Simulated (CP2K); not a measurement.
# CdO2 (P-3m1) in CP2K: reference runs, part 2 of 2

CP2K 2026.2.

## 3. Single point, PBEsol (atoms moved at random, drawn with an rms of 0.05 Å)

cdo2_scf.inp reads:

```
&GLOBAL
  PROJECT cdo2_scf
  RUN_TYPE ENERGY_FORCE
  PRINT_LEVEL LOW
&END GLOBAL
&FORCE_EVAL
  METHOD QS
  STRESS_TENSOR ANALYTICAL
  &DFT
    BASIS_SET_FILE_NAME BASIS_MOLOPT_UZH
    POTENTIAL_FILE_NAME POTENTIAL_UZH
    &MGRID
      CUTOFF 600
      REL_CUTOFF 60
      NGRIDS 4
    &END MGRID
    &QS
      METHOD GPW
      EPS_DEFAULT 1.0E-10
    &END QS
    &KPOINTS
      SCHEME MONKHORST-PACK 9 9 7
      GAMMA_CENTERED T
      SYMMETRY T
      SYMMETRY_BACKEND SPGLIB
    &END KPOINTS
    &SCF
      SCF_GUESS ATOMIC
      EPS_SCF 1.0E-6
      MAX_SCF 100
      ADDED_MOS 12
      CHOLESKY OFF
      EPS_EIGVAL 1.0E-7
      &DIAGONALIZATION ON
        ALGORITHM STANDARD
      &END DIAGONALIZATION
      &MIXING ON
        METHOD BROYDEN_MIXING
        ALPHA 0.4
        BETA 1.5
        NBUFFER 8
      &END MIXING
      &SMEAR ON
        METHOD FERMI_DIRAC
        ELECTRONIC_TEMPERATURE [K] 580.226
      &END SMEAR
    &END SCF
    &XC
      &XC_FUNCTIONAL
        &GGA_X_PBE_SOL
        &END GGA_X_PBE_SOL
        &GGA_C_PBE_SOL
        &END GGA_C_PBE_SOL
      &END XC_FUNCTIONAL
    &END XC
    &PRINT
      &KPOINTS ON
      &END KPOINTS
      &MULLIKEN ON
      &END MULLIKEN
      &MO ON
        ENERGIES T
        OCCUPATION_NUMBERS T
        &EACH
          QS_SCF 0
        &END EACH
        ADD_LAST NUMERIC
      &END MO
      &LOWDIN ON
      &END LOWDIN
      &HIRSHFELD ON
        SHAPE_FUNCTION DENSITY
      &END HIRSHFELD
    &END PRINT
  &END DFT
  &SUBSYS
    &CELL
      A 3.4762295762 0.0000000000 0.0000000000
      B -1.7381147881 3.0105031223 0.0000000000
      C 0.0000000000 0.0000000000 4.1480760000
      PERIODIC XYZ
    &END CELL
    &COORD
      Cd  -0.0273214264 0.0142065642 -0.0312847892
      O   0.0302901264 2.0028606327 1.0075925489
      O   1.7709008473 1.0284811922 3.0783245323
    &END COORD
    &KIND Cd
      BASIS_SET TZVP-MOLOPT-PBE-GTH-q12
      POTENTIAL GTH-PBE-q12
    &END KIND
    &KIND O
      BASIS_SET TZVP-MOLOPT-PBE-GTH-q6
      POTENTIAL GTH-PBE-q6
    &END KIND
    &PRINT
      &ATOMIC_COORDINATES ON
      &END ATOMIC_COORDINATES
      &CELL ON
      &END CELL
      &SYMMETRY ON
      &END SYMMETRY
    &END PRINT
  &END SUBSYS
  &PRINT
    &FORCES ON
    &END FORCES
    &STRESS_TENSOR ON
    &END STRESS_TENSOR
  &END PRINT
&END FORCE_EVAL
```

Potentials or basis: POTENTIAL_UZH Cd GTH-PBE-q12, O GTH-PBE-q6; TZVP-MOLOPT-PBE-GTH basis.

Run with:

```
$ OMP_NUM_THREADS=1 cp2k.psmp -i cdo2_scf.inp -o cdo2_scf.out
```

cdo2_scf.out:

```text

 CP2K| version string:                                       CP2K version 2026.2
 CP2K| Input file name                                              cdo2_scf.inp

 GLOBAL| Force Environment number                                              1
 GLOBAL| Basis set file name                                    BASIS_MOLOPT_UZH
 GLOBAL| Potential file name                                       POTENTIAL_UZH
 GLOBAL| MM Potential file name                                     MM_POTENTIAL
 GLOBAL| Coordinate file name                                      __STD_INPUT__
 GLOBAL| Method name                                                        CP2K
 GLOBAL| Project name                                                   cdo2_scf
 GLOBAL| Run type                                                   ENERGY_FORCE
 GLOBAL| FFT library                                                       FFTW3
[... 8 lines left out ...]
 GLOBAL| CPU model name                                                  UNKNOWN

 CELL| Volume [angstrom^3]:                                            43.410445
 CELL| Vector a [angstrom]:       3.476     0.000     0.000   |a| =     3.476230
 CELL| Vector b [angstrom]:      -1.738     3.011     0.000   |b| =     3.476230
 CELL| Vector c [angstrom]:       0.000     0.000     4.148   |c| =     4.148076
 CELL| Angle (b,c), alpha [degree]:                                    90.000000
 CELL| Angle (a,c), beta  [degree]:                                    90.000000
 CELL| Angle (a,b), gamma [degree]:                                   120.000000
 CELL| Numerically orthorhombic:                                              NO
 CELL| Periodicity                                                           XYZ
[... 608 lines left out ...]

 !-----------------------------------------------------------------------------!
                           Hirshfeld Charges

  #Atom  Element  Kind  Ref Charge     Population                    Net charge
      1       Cd     1      12.000         11.568                         0.432
      2       O      2       6.000          6.216                        -0.216
      3       O      2       6.000          6.216                        -0.216

  Total Charge                                                           -0.000
 !-----------------------------------------------------------------------------!

 LOWDIN POPULATION ANALYSIS

 #  Atom  Element  Kind  Atomic population                           Net charge
       1     Cd       1         13.039287                             -1.039287
       2     O        2          5.480413                              0.519587
       3     O        2          5.480300                              0.519700
 # Total charge                             24.000000                  0.000000

 ENERGY| Total FORCE_EVAL ( QS ) energy [hartree]            -77.797033545346835

 FORCES| Atomic forces [hartree/bohr]
 FORCES|   Atom     x               y               z               |f|
 FORCES|      1  1.04342602E-02 -7.45535935E-04  4.50625756E-05   1.04609579E-02
 FORCES|      2 -5.27981207E-03  2.55303166E-04 -4.28470102E-03   6.80442930E-03
 FORCES|      3 -5.25759532E-03  8.43946180E-04  4.48013401E-03   6.95889032E-03
 FORCES| Sum    -1.03147206E-04  3.53713411E-04  2.40495563E-04
 FORCES| Total atomic force                                       4.39989363E-04

 STRESS| Analytical stress tensor [bar]
 STRESS|                        x                   y                   z
 STRESS|      x       -9.51823744041E+04   4.65982639250E+01   2.96798523545E+02
 STRESS|      y        4.65982639250E+01  -9.74695108665E+04   2.41204962240E+02
 STRESS|      z        2.96798523545E+02   2.41204962240E+02  -9.50459562856E+04
 STRESS| 1/3 Trace                                            -9.58992805187E+04
 STRESS| Determinant                                          -8.81763067371E+14

 STRESS| Eigenvectors and eigenvalues of the analytical stress tensor [bar]
 STRESS|                        1                   2                   3
 STRESS| Eigenvalues  -9.74934146792E+04  -9.54126370026E+04  -9.47917898745E+04
 STRESS|      x          -0.007588948201      0.793009994832      0.609161354619
 STRESS|      y           0.995239472476     -0.053202021937      0.081657438653
 STRESS|      z          -0.097163780756     -0.606881119296      0.788831101536
```

Results:

```
Free energy            : -2116.9649 eV
Pressure               : -9.6 GPa
Largest force          : 0.538 eV/Å
Band gap on the k mesh : none (metal or under the smearing width)
Mulliken charges       : Cd +1.35; O -0.68 e
Hirshfeld charges      : Cd +0.43; O -0.22 e
```

Forces on the atoms (eV/Å):
```
Cd   0.537 -0.038  0.002
O   -0.271  0.013 -0.220
O   -0.270  0.043  0.230
```

Caveat: Mulliken charges move with the basis; the potentials were made for another functional, which shifts forces and pressure; the basis of atomic orbitals isn't converged, which shifts pressures, moduli and gaps.
